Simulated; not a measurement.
# ReBi3: candidate structures, part 2 of 4

Aim: relax 2 candidate structures of ReBi3 by the same steps and rank them by energy.

DFT PBE, scalar-relativistic, plane waves, PAW. Earlier steps stand in the parts before.

### Step 6. Coarse relaxation (candidate B)

File input.yaml:

```yaml
crystal:
  lattice:
    - [6.0463884633, 0.0, 0.0]
    - [0.0, 6.0463884633, 0.0]
    - [0.0, 0.0, 6.0463884633]
  atoms:
    - { symbol: Re, position: [0.0, 0.0, 0.0] }
    - { symbol: Re, position: [0.5, 0.5, 0.5] }
    - { symbol: Bi, position: [0.0, 0.5, 0.25] }
    - { symbol: Bi, position: [0.0, 0.5, 0.75] }
    - { symbol: Bi, position: [0.25, 0.0, 0.5] }
    - { symbol: Bi, position: [0.75, 0.0, 0.5] }
    - { symbol: Bi, position: [0.5, 0.75, 0.0] }
    - { symbol: Bi, position: [0.5, 0.25, 0.0] }
basis:
  ecutwfc: 420
kpoints:
  mp_grid: { grid: [4, 4, 4] }
hamiltonian:
  xc: pbe
scf:
  occupations: { method: gaussian, width: 0.1 }
  lower_state_search: "off"
output:
  forces: true
  stress: true
  eigenvalues: true
relax:
  adjacent_minimum: "off"
  f_tol: 0.04
  max_steps: 70
  cell: { stress_tol: 0.4 }
```

On the command line:

```sh
> dft run input.yaml --threads 1 --pin off --max-ram 2560MiB --backend cpu --events-out ev --progress --plain --runs-dir out
```

Output:

```text
Warning: RAYON_NUM_THREADS=1 ignored (pool sized by the plan → 1); use --threads N
Engine: dft, aarch64-unknown-linux-gnu
Pseudopotentials: kind: paw
Pseudopotential: Re, paw, valence charge 15, recommended cutoff 420 eV (normal), Re.paw
Pseudopotential: Bi, paw, valence charge 15, recommended cutoff 420 eV (normal), Bi.paw
Functional definition: PBE
  parameter kappa = 0.804
  parameter beta = 0.06672455060314922
  exchange = pbe_x(kappa = kappa, mu = beta*pi^2/3)
  correlation = pbe_c(beta = beta)
Crystal: 8 atoms, lattice volume = 221.049 Å³
Basis set: ecut = 420 eV, 4385 PW (Γ), exchange–correlation on 90×90×90 points (8 copies of the dense FFT grid, shifted against one another)
Bands: 72, of which v1, the nominal top of the filled ones, is band 60 counted from 1 (59 counted from 0)
Symmetry: 48 space group operations
Space group: Pm-3n (ITA 223), of the structure as read, at distance tolerance 6.0e-5 Å
k-points: 10 of 64
Non-local potential: Re, projectors of the file, l = 0: 3, l = 1: 2, l = 2: 2, l = 3: 1
Non-local potential: Bi, projectors of the file, l = 0: 2, l = 1: 2, l = 2: 2, l = 3: 2
PAW form: soft (Blöchl's): semilocal exchange-correlation on the pseudo side does not see the compensation charge
PAW one-centre angular grid: Re, 590 points (default); XC on 64 Gauss nodes
PAW one-centre angular grid: Bi, 590 points (default); XC on 64 Gauss nodes
Initial density: superposition of atomic densities (neutral atoms: chi_scale 0, normalization atom), corrected by the library's trained network
Initial wavefunctions: pseudopotential atomic-orbital guess
Functional: x = pbe(κ = 0.804, μ = 0.2195149727645171), c = pbe(β = 0.06672455060314922)
SCF iter   1: F=—  HF=-96107.151271 eV  |F-HF|=—  |Δ(HF+E_count)|=         —  Δρ=6.99e-3  dr2=1.94e-1  ethr=1.77e-3  ⟨swp⟩=6.1  Hψ=2585  notcnv=0
preconditioner: auto → Kerker (q_TF=auto, 2.464 Å⁻¹)  [metal: Δε(μ)=0.035 eV  Ē_g=17.016 eV  σ=0.100 eV  W_gap=0.19  n_scr=56 (ndim 8)  ℏωp=25.5 eV  f_vac=0.000  D(μ)=6.70/eV (n_scr^D=56)]
SCF iter   2: F=—  HF=-96107.143585 eV  |F-HF|=—  |Δ(HF+E_count)|=   7.69e-3  Δρ=3.78e-3  dr2=5.73e-2  ethr=1.62e-4  ⟨swp⟩=1.0  Hψ=830  notcnv=0
SCF iter   3: F=—  HF=-96107.140676 eV  |F-HF|=—  |Δ(HF+E_count)|=   2.91e-3  Δρ=3.36e-4  dr2=1.75e-4  ethr=4.77e-5  ⟨swp⟩=1.8  Hψ=722  notcnv=0
SCF iter   4: F=—  HF=-96107.140834 eV  |F-HF|=—  |Δ(HF+E_count)|=   1.58e-4  Δρ=1.06e-4  dr2=3.19e-5  ethr=1.46e-7  ⟨swp⟩=2.1  Hψ=1276  notcnv=0
SCF iter   5: F=—  HF=-96107.140694 eV  |F-HF|=—  |Δ(HF+E_count)|=   1.39e-4  Δρ=2.47e-5  dr2=1.64e-6  ethr=2.66e-8  ⟨swp⟩=1.7  Hψ=730  notcnv=0
SCF iter   6: F=—  HF=-96107.140694 eV  |F-HF|=—  |Δ(HF+E_count)|=   1.09e-7  Δρ=9.39e-6  dr2=4.51e-7  ethr=8.33e-11  ⟨swp⟩=9.9  Hψ=3465  notcnv=0
SCF iter   7: F=-96107.140694 eV  HF=-96107.140694 eV  |F-HF|=1.09e-9  |Δ(HF+E_count)|=   6.85e-9  Δρ=1.35e-6  dr2=5.68e-9  ethr=8.33e-11  ⟨swp⟩=3.9  Hψ=2334  notcnv=0
SCF 1 converged in 7 iterations: F = -96107.140694 eV  dr2 = 5.68e-9
relax step   1: F+E_penalty+E_count = -96107.14069426 eV  Δ(F+E_penalty+E_count) = +0.000e0 eV  max|allowed force component| = 9.830e-18 eV/Å  Δτ_max = 0.0000 Å  P = -5.085 GPa  Ω = 221.049 Å³  (7 SCF iters, dr2 threshold 1.00e-7 eV, accepted)
Crystal: 8 atoms, lattice volume = 191.356 Å³
Basis set: ecut = 420 eV, 3743 PW (Γ), exchange–correlation on 90×90×90 points (8 copies of the dense FFT grid, shifted against one another)
Initial density: handed on by an earlier stage of this run
Initial wavefunctions: those handed on with the density
iter 1 solved again at ethr=9.67e-4 eV; its pass at ethr=3.10e-3 eV (dr2=1.16e0 eV) is discarded
SCF iter   1: F=—  HF=-96107.230495 eV  |F-HF|=—  |Δ(HF+E_count)|=         —  Δρ=1.39e-2  dr2=1.14e0  ethr=9.67e-4  ⟨swp⟩=1.2  Hψ=3691  notcnv=0
preconditioner: auto → Kerker (q_TF=auto, 2.524 Å⁻¹)  [metal: Δε(μ)=0.010 eV  Ē_g=17.459 eV  σ=0.100 eV  W_gap=0.06  n_scr=56 (ndim 8)  ℏωp=27.4 eV  f_vac=0.000  D(μ)=7.62/eV (n_scr^D=80)]
SCF iter   2: F=—  HF=-96107.145851 eV  |F-HF|=—  |Δ(HF+E_count)|=   8.46e-2  Δρ=7.56e-3  dr2=3.59e-1  ethr=9.50e-4  ⟨swp⟩=1.0  Hψ=720  notcnv=0
SCF iter   3: F=—  HF=-96107.105445 eV  |F-HF|=—  |Δ(HF+E_count)|=   4.04e-2  Δρ=1.07e-3  dr2=1.93e-3  ethr=2.99e-4  ⟨swp⟩=1.0  Hψ=720  notcnv=0
SCF iter   4: F=—  HF=-96107.105325 eV  |F-HF|=—  |Δ(HF+E_count)|=   1.19e-4  Δρ=2.85e-4  dr2=4.00e-4  ethr=1.61e-6  ⟨swp⟩=2.3  Hψ=1371  notcnv=0
SCF iter   5: F=—  HF=-96107.105173 eV  |F-HF|=—  |Δ(HF+E_count)|=   1.52e-4  Δρ=7.21e-5  dr2=1.76e-5  ethr=3.34e-7  ⟨swp⟩=1.7  Hψ=741  notcnv=0
SCF iter   6: F=—  HF=-96107.105173 eV  |F-HF|=—  |Δ(HF+E_count)|=   6.63e-7  Δρ=1.70e-5  dr2=1.03e-6  ethr=1.47e-8  ⟨swp⟩=1.8  Hψ=779  notcnv=0
SCF iter   7: F=-96107.105173 eV  HF=-96107.105173 eV  |F-HF|=3.35e-8  |Δ(HF+E_count)|=   3.82e-8  Δρ=4.20e-6  dr2=4.68e-8  ethr=6.67e-10  ⟨swp⟩=8.4  Hψ=2985  notcnv=0
SCF 2 converged in 7 iterations: F = -96107.105173 eV  dr2 = 4.68e-8
relax step   2: F+E_penalty+E_count = -96107.10517264 eV  Δ(F+E_penalty+E_count) = +3.552e-2 eV  max|allowed force component| = 3.527e-17 eV/Å  Δτ_max = 0.0000 Å  P = +7.278 GPa  Ω = 191.356 Å³  energy of the carried Pulay correction = +9.022e-3 eV  (7 SCF iters, dr2 threshold 8.00e-7 eV, rejected (line search))
Crystal: 8 atoms, lattice volume = 207.787 Å³
Basis set: ecut = 420 eV, 3959 PW (Γ), exchange–correlation on 90×90×90 points (8 copies of the dense FFT grid, shifted against one another)
iter 1 solved again at ethr=5.62e-4 eV; its pass at ethr=3.10e-3 eV (dr2=6.74e-1 eV) is discarded
SCF iter   1: F=—  HF=-96107.460963 eV  |F-HF|=—  |Δ(HF+E_count)|=         —  Δρ=1.02e-2  dr2=6.93e-1  ethr=5.62e-4  ⟨swp⟩=1.0  Hψ=3443  notcnv=0
preconditioner: auto → Kerker (q_TF=auto, 2.490 Å⁻¹)  [metal: Δε(μ)=0.085 eV  Ē_g=17.292 eV  σ=0.100 eV  W_gap=0.43  n_scr=56 (ndim 8)  ℏωp=26.3 eV  f_vac=0.000  D(μ)=6.11/eV (n_scr^D=32)]
SCF iter   2: F=—  HF=-96107.419124 eV  |F-HF|=—  |Δ(HF+E_count)|=   4.18e-2  Δρ=5.47e-3  dr2=2.11e-1  ethr=5.62e-4  ⟨swp⟩=1.0  Hψ=720  notcnv=0
SCF iter   3: F=—  HF=-96107.399900 eV  |F-HF|=—  |Δ(HF+E_count)|=   1.92e-2  Δρ=6.96e-4  dr2=8.31e-4  ethr=1.76e-4  ⟨swp⟩=1.0  Hψ=720  notcnv=0
SCF iter   4: F=—  HF=-96107.399890 eV  |F-HF|=—  |Δ(HF+E_count)|=   1.04e-5  Δρ=1.56e-4  dr2=1.01e-4  ethr=6.92e-7  ⟨swp⟩=2.5  Hψ=1314  notcnv=0
SCF iter   5: F=—  HF=-96107.399813 eV  |F-HF|=—  |Δ(HF+E_count)|=   7.73e-5  Δρ=4.26e-5  dr2=6.77e-6  ethr=8.38e-8  ⟨swp⟩=1.6  Hψ=728  notcnv=0
SCF iter   6: F=—  HF=-96107.399806 eV  |F-HF|=—  |Δ(HF+E_count)|=   7.22e-6  Δρ=1.02e-5  dr2=3.87e-7  ethr=5.64e-9  ⟨swp⟩=2.0  Hψ=804  notcnv=0
SCF iter   7: F=—  HF=-96107.399806 eV  |F-HF|=—  |Δ(HF+E_count)|=   1.65e-8  Δρ=2.45e-6  dr2=1.21e-8  ethr=3.23e-10  ⟨swp⟩=2.4  Hψ=1103  notcnv=0
SCF iter   8: F=-96107.399806 eV  HF=-96107.399806 eV  |F-HF|=2.62e-10  |Δ(HF+E_count)|=   2.11e-9  Δρ=5.49e-7  dr2=7.58e-10  ethr=4.27e-12  ⟨swp⟩=6.2  Hψ=2821  notcnv=0
SCF 3 converged in 8 iterations: F = -96107.399806 eV  dr2 = 7.58e-10
relax step   3: F+E_penalty+E_count = -96107.39980560 eV  Δ(F+E_penalty+E_count) = -2.591e-1 eV  max|allowed force component| = 2.074e-17 eV/Å  Δτ_max = 0.0000 Å  P = -0.812 GPa  Ω = 207.787 Å³  energy of the carried Pulay correction = +3.875e-3 eV  (8 SCF iters, accepted)
Crystal: 8 atoms, lattice volume = 205.447 Å³
iter 1 solved again at ethr=8.74e-6 eV; its pass at ethr=3.10e-3 eV (dr2=1.05e-2 eV) is discarded
SCF iter   1: F=—  HF=-96107.406713 eV  |F-HF|=—  |Δ(HF+E_count)|=         —  Δρ=1.30e-3  dr2=1.08e-2  ethr=8.74e-6  ⟨swp⟩=1.5  Hψ=3137  notcnv=0
preconditioner: auto → Kerker (q_TF=auto, 2.494 Å⁻¹)  [metal: Δε(μ)=0.028 eV  Ē_g=17.244 eV  σ=0.100 eV  W_gap=0.16  n_scr=56 (ndim 8)  ℏωp=26.4 eV  f_vac=0.000  D(μ)=7.89/eV (n_scr^D=80)]
SCF iter   2: F=—  HF=-96107.406073 eV  |F-HF|=—  |Δ(HF+E_count)|=   6.40e-4  Δρ=7.03e-4  dr2=3.42e-3  ethr=8.74e-6  ⟨swp⟩=1.0  Hψ=720  notcnv=0
SCF iter   3: F=—  HF=-96107.405756 eV  |F-HF|=—  |Δ(HF+E_count)|=   3.17e-4  Δρ=8.06e-5  dr2=1.67e-5  ethr=2.85e-6  ⟨swp⟩=1.0  Hψ=720  notcnv=0
SCF iter   4: F=—  HF=-96107.405602 eV  |F-HF|=—  |Δ(HF+E_count)|=   1.54e-4  Δρ=1.66e-5  dr2=6.61e-7  ethr=6.67e-10  ⟨swp⟩=6.1  Hψ=3525  notcnv=0
iter 5 did not close the SCF: its close was put off for the readings that it lacked (scf_convergence_deferred on its scf_iter line)
SCF iter   5: F=-96107.405602 eV  HF=-96107.405602 eV  |F-HF|=5.57e-9  |Δ(HF+E_count)|=   8.41e-8  Δρ=4.05e-6  dr2=2.81e-8  ethr=5.51e-10  ⟨swp⟩=2.2  Hψ=982  notcnv=0
SCF iter   6: F=-96107.405602 eV  HF=-96107.405602 eV  |F-HF|=2.97e-9  |Δ(HF+E_count)|=   5.38e-9  Δρ=1.20e-6  dr2=5.22e-9  ethr=2.34e-11  ⟨swp⟩=1.0  Hψ=1965  notcnv=0
SCF 4 converged in 6 iterations: F = -96107.405602 eV  dr2 = 5.22e-9
relax step   4: F+E_penalty+E_count = -96107.40560206 eV  Δ(F+E_penalty+E_count) = -5.796e-3 eV  max|allowed force component| = 1.727e-17 eV/Å  Δτ_max = 0.0000 Å  P = +0.125 GPa  Ω = 205.447 Å³  energy of the carried Pulay correction = +4.583e-3 eV  (6 SCF iters, dr2 threshold 8.00e-7 eV, accepted)
Basis set: ecut = 420 eV, 3959 PW (Γ), exchange–correlation on 80×80×80 points (8 copies of the dense FFT grid, shifted against one another)
Initial wavefunctions: pseudopotential atomic-orbital guess (no wavefunctions were taken with the density)
iter 1 solved again at ethr=4.63e-8 eV; its pass at ethr=3.10e-3 eV (dr2=5.55e-5 eV) is discarded
SCF iter   1: F=—  HF=-96107.400997 eV  |F-HF|=—  |Δ(HF+E_count)|=         —  Δρ=1.40e-4  dr2=6.61e-6  ethr=4.63e-8  ⟨swp⟩=3.9  Hψ=4823  notcnv=0
preconditioner: auto → Kerker (q_TF=auto, 2.494 Å⁻¹)  [metal: Δε(μ)=0.017 eV  Ē_g=17.253 eV  σ=0.100 eV  W_gap=0.09  n_scr=56 (ndim 8)  ℏωp=26.4 eV  f_vac=0.000  D(μ)=7.84/eV (n_scr^D=80)]
SCF iter   2: F=—  HF=-96107.400956 eV  |F-HF|=—  |Δ(HF+E_count)|=   4.10e-5  Δρ=7.28e-5  dr2=1.64e-6  ethr=5.51e-9  ⟨swp⟩=2.9  Hψ=1314  notcnv=0
SCF iter   3: F=—  HF=-96107.400957 eV  |F-HF|=—  |Δ(HF+E_count)|=   8.36e-7  Δρ=5.91e-6  dr2=1.61e-8  ethr=1.37e-9  ⟨swp⟩=2.0  Hψ=1289  notcnv=0
iter 4 did not close the SCF: its close was put off for the readings that it lacked (scf_convergence_deferred on its scf_iter line)
SCF iter   4: F=-96107.400957 eV  HF=-96107.400957 eV  |F-HF|=1.46e-11  |Δ(HF+E_count)|=   1.23e-8  Δρ=6.80e-7  dr2=5.07e-10  ethr=1.34e-11  ⟨swp⟩=2.0  Hψ=947  notcnv=0
iter 5 did not close the SCF: its close was put off for the readings that it lacked (scf_convergence_deferred on its scf_iter line)
SCF iter   5: F=-96107.400957 eV  HF=-96107.400957 eV  |F-HF|=2.91e-11  |Δ(HF+E_count)|=  1.31e-10  Δρ=1.14e-7  dr2=2.43e-11  ethr=1.00e-12  ⟨swp⟩=1.0  Hψ=720  notcnv=0
SCF iter   6: F=-96107.400957 eV  HF=-96107.400957 eV  |F-HF|=1.46e-11  |Δ(HF+E_count)|=  2.91e-11  Δρ=3.20e-8  dr2=3.25e-12  ethr=1.00e-12  ⟨swp⟩=2.3  Hψ=1619  notcnv=0
SCF 5 converged in 6 iterations: F = -96107.400957 eV  dr2 = 3.25e-12
relax step   5: F+E_penalty+E_count = -96107.40095731 eV  Δ(F+E_penalty+E_count) = +4.645e-3 eV  max|allowed force component| = 3.578e-17 eV/Å  Δτ_max = 0.0000 Å  P = +0.127 GPa  Ω = 205.447 Å³  stress off target by 1.27e-1 GPa  SCF on the basis re-selected at this cell (its energy is not comparable with the rows above)  (6 SCF iters)
basis re-selected at this cell: Δ(F+E_penalty+E_count) = +4.645e-3 eV, ΔP = +0.001 GPa vs the last step (what re-selecting the basis moved, of the pressure what is left beyond the Pulay correction that the steps carried, after the strain that the cell walked since its last selection, with what the two solves' SCF thresholds leave and, on support functions, any second-order correction that the steps lacked; it is no measure of the basis error at this ecutwfc). The dense FFT grid was sized anew with the basis: this SCF ran on 40×40×40 points, the steps before it on 45×45×45, so part of this shift can come from that change (see relax.cell in the input reference). This SCF's stress stands 1.27e-1 GPa from its target on what of the cell is left free (relax.cell.stress_tol is 4.00e-1 GPa) and its largest allowed force component is 3.58e-17 eV/Å (relax.f_tol is 4.00e-2 eV/Å): within both
SCF converged after 6 iterations
Free energy (F): -96107.400957 eV
Harris-Foulkes:  -96107.400957 eV  (|F-HF|=1.46e-11)
Internal energy: -96107.361742 eV  (E = F + TS)
E sigma→0 (E₀):  -96107.381349 eV
Entropy (-TS):   -0.039216 eV (-4.902 meV/atom)
Fermi energy:    14.416804 eV
--- Per-component energies (eV) ---
  E_band       = -685.045165
  E_kinetic    = 2886.245889
  E_local      = -10022.288579  (includes V_loc(G=0)·N_el)
  E_nonlocal   = 3470.417382
  E_hartree    = 3225.437402
  E_xc         = -1710.508599
  E_vxc        = -1467.479156  (∫ρ·V_xc dr)
  E_paw        = -81298.318652  (= ΣΔE_a)
  E_vpaw       = -2002.812671  (= ΣTr[D̂ρ^β])
  E_aug_tail   = -0.002781  (compensation charges beyond the density's cutoff)
  E_ewald      = -12658.343803
  E_smearing   = -0.039216  (= −TS)
  E_closure    = 0.000000  (closes the sum)
  Σ components = -96107.400957   (vs F -96107.400957, Δ=0.00e0)
--- Forces (eV/Å), atoms counted from 1 ---
  atom   1  Re     0.00000000    -0.00000000    -0.00000000
  atom   2  Re     0.00000000     0.00000000     0.00000000
  atom   3  Bi    -0.00000000    -0.00000000    -0.00000000
  atom   4  Bi     0.00000000     0.00000000     0.00000000
  atom   5  Bi     0.00000000    -0.00000000    -0.00000000
  atom   6  Bi    -0.00000000     0.00000000     0.00000000
  atom   7  Bi    -0.00000000     0.00000000    -0.00000000
  atom   8  Bi     0.00000000    -0.00000000     0.00000000
  max |Σ_I F_I| component: 8.10e-18 eV/Å
--- Stress (GPa, compression-positive) ---
        0.126506       0.000000       0.000000
        0.000000       0.126506      -0.000000
        0.000000      -0.000000       0.126506
  P = ⅓ Tr σ = 0.1265 GPa (1.265 kbar)
--- Band table (eV; the first three rows and the last of 10) ---
  k-point 0: bands = ["-65.2505", "-65.2505", "-27.1261", "-27.1261", "-27.1261", "-27.1258", "-27.1258", "-27.1258", "-9.1259", "-9.1138", "-9.1138", "-8.8528", "-8.8528", "-8.8528", "-8.7668", "-8.7668", "-8.7668", "-8.6722", "-8.6303", "-8.6303", "-8.6303", "-8.6198", "-8.6198", "-8.6045", "-8.5759", "-8.5759", "-8.5759", "-8.5538", "-8.5538", "-8.5538", "-8.5449", "-8.5449", "-8.5449", "-8.5408", "-8.5408", "-8.4097", "-8.4097", "-8.4097", "0.3455", "2.6681", "2.6681", "5.0028", "5.0028", "5.0028", "9.2146", "9.2146", "9.3418", "10.1567", "10.1567", "10.1567", "11.4887", "11.4887", "11.4887", "13.0023", "13.0023", "13.0023", "13.9628", "13.9628", "13.9628", "14.2748", "14.2748", "14.5782", "14.7318", "14.7318", "15.6892", "16.8808", "16.8808", "16.8808", "17.6637", "17.6637", "17.6637", "19.1509"]
  k-point 1: bands = ["-65.2505", "-65.2505", "-27.1261", "-27.1260", "-27.1260", "-27.1259", "-27.1259", "-27.1259", "-9.1209", "-9.1149", "-9.0156", "-8.8448", "-8.8361", "-8.8361", "-8.7844", "-8.7491", "-8.7491", "-8.6614", "-8.6370", "-8.6370", "-8.6291", "-8.6168", "-8.6150", "-8.5993", "-8.5824", "-8.5824", "-8.5797", "-8.5726", "-8.5726", "-8.5661", "-8.5660", "-8.5520", "-8.5520", "-8.5320", "-8.5285", "-8.5141", "-8.4070", "-8.4070", "0.5973", "2.2120", "2.8944", "4.4244", "5.0279", "5.0279", "8.6824", "9.2376", "9.7373", "9.7373", "10.5391", "11.4610", "11.6862", "12.1238", "12.1238", "12.1490", "12.7574", "13.1580", "13.1580", "13.9107", "13.9107", "14.2036", "14.3831", "14.6589", "14.6842", "15.3698", "16.3042", "16.3042", "16.8779", "17.0654", "17.0654", "17.0823", "17.2868", "18.0931"]
  k-point 2: bands = ["-65.2505", "-65.2505", "-27.1260", "-27.1260", "-27.1259", "-27.1259", "-27.1259", "-27.1259", "-9.1177", "-9.1177", "-8.8222", "-8.8222", "-8.8216", "-8.8216", "-8.7641", "-8.7641", "-8.6985", "-8.6985", "-8.6688", "-8.6688", "-8.6384", "-8.6384", "-8.6198", "-8.6198", "-8.6121", "-8.6121", "-8.5886", "-8.5886", "-8.5776", "-8.5776", "-8.5681", "-8.5681", "-8.5562", "-8.5562", "-8.5257", "-8.5257", "-8.4045", "-8.4045", "1.3038", "1.3038", "3.5356", "3.5356", "5.0537", "5.0537", "8.8862", "8.8862", "9.4601", "9.4601", "11.5478", "11.5478", "12.1967", "12.1967", "12.6279", "12.6279", "13.2294", "13.2294", "13.4327", "13.4327", "13.9473", "13.9473", "14.5733", "14.5733", "15.2075", "15.2075", "15.5012", "15.5012", "16.5490", "16.5490", "16.9521", "16.9521", "17.3967", "17.3967"]
  k-point 9: bands = ["-65.2505", "-65.2505", "-27.1260", "-27.1260", "-27.1260", "-27.1260", "-27.1260", "-27.1260", "-8.7713", "-8.7713", "-8.7713", "-8.7713", "-8.7713", "-8.7713", "-8.7037", "-8.7037", "-8.7037", "-8.7037", "-8.7037", "-8.7037", "-8.6975", "-8.6975", "-8.6975", "-8.6975", "-8.6588", "-8.6588", "-8.6062", "-8.6062", "-8.6062", "-8.6062", "-8.6062", "-8.6062", "-8.5672", "-8.5672", "-8.5672", "-8.5672", "-8.5672", "-8.5672", "2.8717", "2.8717", "2.8717", "2.8717", "2.8717", "2.8717", "8.5057", "8.5057", "12.4751", "12.4751", "12.4751", "12.4751", "13.1263", "13.1263", "13.1263", "13.1263", "13.1263", "13.1263", "13.2598", "13.2598", "13.2598", "13.2598", "13.2598", "13.2598", "16.2145", "16.2145", "16.2145", "16.2145", "16.2145", "16.2145", "17.8406", "17.8406", "17.8406", "17.8406"]
--- Relaxed structure (4 steps of the walk, 3 accepted, 1 SCFs on fresh bases) ---
  F+E_penalty+E_count = -96107.40095731 eV   max|allowed force component| = 3.578e-17 eV/Å   (the final SCF, on the basis selected at the relaxed cell)
  cell:  # Å, volume = 205.4473 Å³
    - [5.900653565983579, -9.629649721936178e-34, -1.0271626370065257e-33]
    - [-9.950638046000717e-34, 5.900653565983579, 0.0]
    - [-1.2839532962581572e-34, 0.0, 5.900653565983579]
  atoms:
    - { symbol: Re, position: [-8.46343031322e-36, 3.8882528238376866e-38, -4.808472658812588e-37] }
    - { symbol: Re, position: [0.5, 0.5, 0.5] }
    - { symbol: Bi, position: [8.061644188090122e-37, 0.5, 0.25] }
    - { symbol: Bi, position: [5.949026820471638e-36, 0.5, 0.7500000000000001] }
    - { symbol: Bi, position: [0.25, 3.232434180883718e-36, 0.5] }
    - { symbol: Bi, position: [0.7500000000000001, -9.150354978764597e-37, 0.5] }
    - { symbol: Bi, position: [0.5, 0.7500000000000001, -3.1494847873086158e-37] }
    - { symbol: Bi, position: [0.5, 0.25, -3.1494847873086158e-37] }
```

Wall time 73 s (1 thread of Arm Neoverse V1, shared host); peak memory 0.52 GiB.

Relaxation path:

```
step  energy from step 1 (eV/cell)  largest force component (eV/Å)  pressure (GPa)  volume (Å³)
   1                        0.0000                          0.0000           -5.09       221.05
   2                        0.0355                          0.0000            7.28       191.36
   3                       -0.2591                          0.0000           -0.81       207.79
   4                       -0.2649                          0.0000            0.13       205.45
   5                       -0.2603                          0.0000            0.13       205.45
```

Step 1 is the start. Step 5 repeats the geometry before it on a plane-wave basis chosen anew for that cell, so its energy need not be comparable with the rows above. Step 2 was tried and not accepted.

|  | before | after | change |
| --- | --- | --- | --- |
| a (Å) | 6.046 | 5.901 | -2.4 % |
| b (Å) | 6.046 | 5.901 | -2.4 % |
| c (Å) | 6.046 | 5.901 | -2.4 % |
| volume (Å³/atom) | 27.63 | 25.68 | -7.1 % |
| shortest distance (Å) | 3.023 | 2.950 | -2.4 % |
| space group (0.01 Å) | Pm-3n | Pm-3n | same |

The run keeps the 48 symmetry operations of the start, so it could not have lowered the symmetry.

(Part 2 of 4 ends here.)
